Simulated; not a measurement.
# Sn2Pt: the cost of one run

Method: DFT PBE, scalar-relativistic, plane waves, PAW.

**1. The structure to begin with**

The structure is cubic, space group Fd-3m (No. 227). The conventional cell has a = 8.510 Å, b = 8.510 Å, c = 8.510 Å, α = 90.00°, β = 90.00°, γ = 90.00°. Around Sn (site symmetry -3m) lie 2 Pt at 1.84 Å. Pt (site symmetry -43m) has 4 Sn at 1.84 Å as nearest neighbours.

Coordinates:

```
CELL_PARAMETERS angstrom
0.00000 4.25509 4.25509
4.25509 0.00000 4.25509
4.25509 4.25509 0.00000
ATOMIC_POSITIONS crystal
Sn 0.62500 0.62500 0.62500
Sn 0.12500 0.62500 0.62500
Sn 0.62500 0.62500 0.12500
Sn 0.62500 0.12500 0.62500
Pt 0.50000 0.50000 0.50000
Pt 0.75000 0.75000 0.75000
```

(A quick probe on a coarse mesh, which set the mesh and smearing, is not shown.)

**3. Coarse relaxation**

Input file input.yaml:

```yaml
crystal:
  lattice:
    - [0.0, 4.2550901238, 4.2550901238]
    - [4.2550901238, 0.0, 4.2550901238]
    - [4.2550901238, 4.2550901238, 0.0]
  atoms:
    - { symbol: Sn, position: [0.625, 0.625, 0.625] }
    - { symbol: Sn, position: [0.125, 0.625, 0.625] }
    - { symbol: Sn, position: [0.625, 0.625, 0.125] }
    - { symbol: Sn, position: [0.625, 0.125, 0.625] }
    - { symbol: Pt, position: [0.5, 0.5, 0.5] }
    - { symbol: Pt, position: [0.75, 0.75, 0.75] }
basis:
  ecutwfc: 420
kpoints:
  mp_grid: { grid: [4, 4, 4] }
hamiltonian:
  xc: pbe
scf:
  occupations: { method: gaussian, width: 0.1 }
  lower_state_search: "off"
output:
  forces: true
  stress: true
  eigenvalues: true
relax:
  adjacent_minimum: "off"
  f_tol: 0.04
  max_steps: 70
  cell: { stress_tol: 0.4 }
```

The run is started by

```
$ dft run input.yaml --threads 1 --pin off --max-ram 2560MiB --backend cpu --events-out ev --progress --plain --runs-dir out
```

What time and memory should one allow on 1 thread of Intel Xeon Platinum 8259CL at 2.50GHz (Skylake/Cascade Lake), shared host?

About 2.5 min, with a peak of 0.71 GiB.
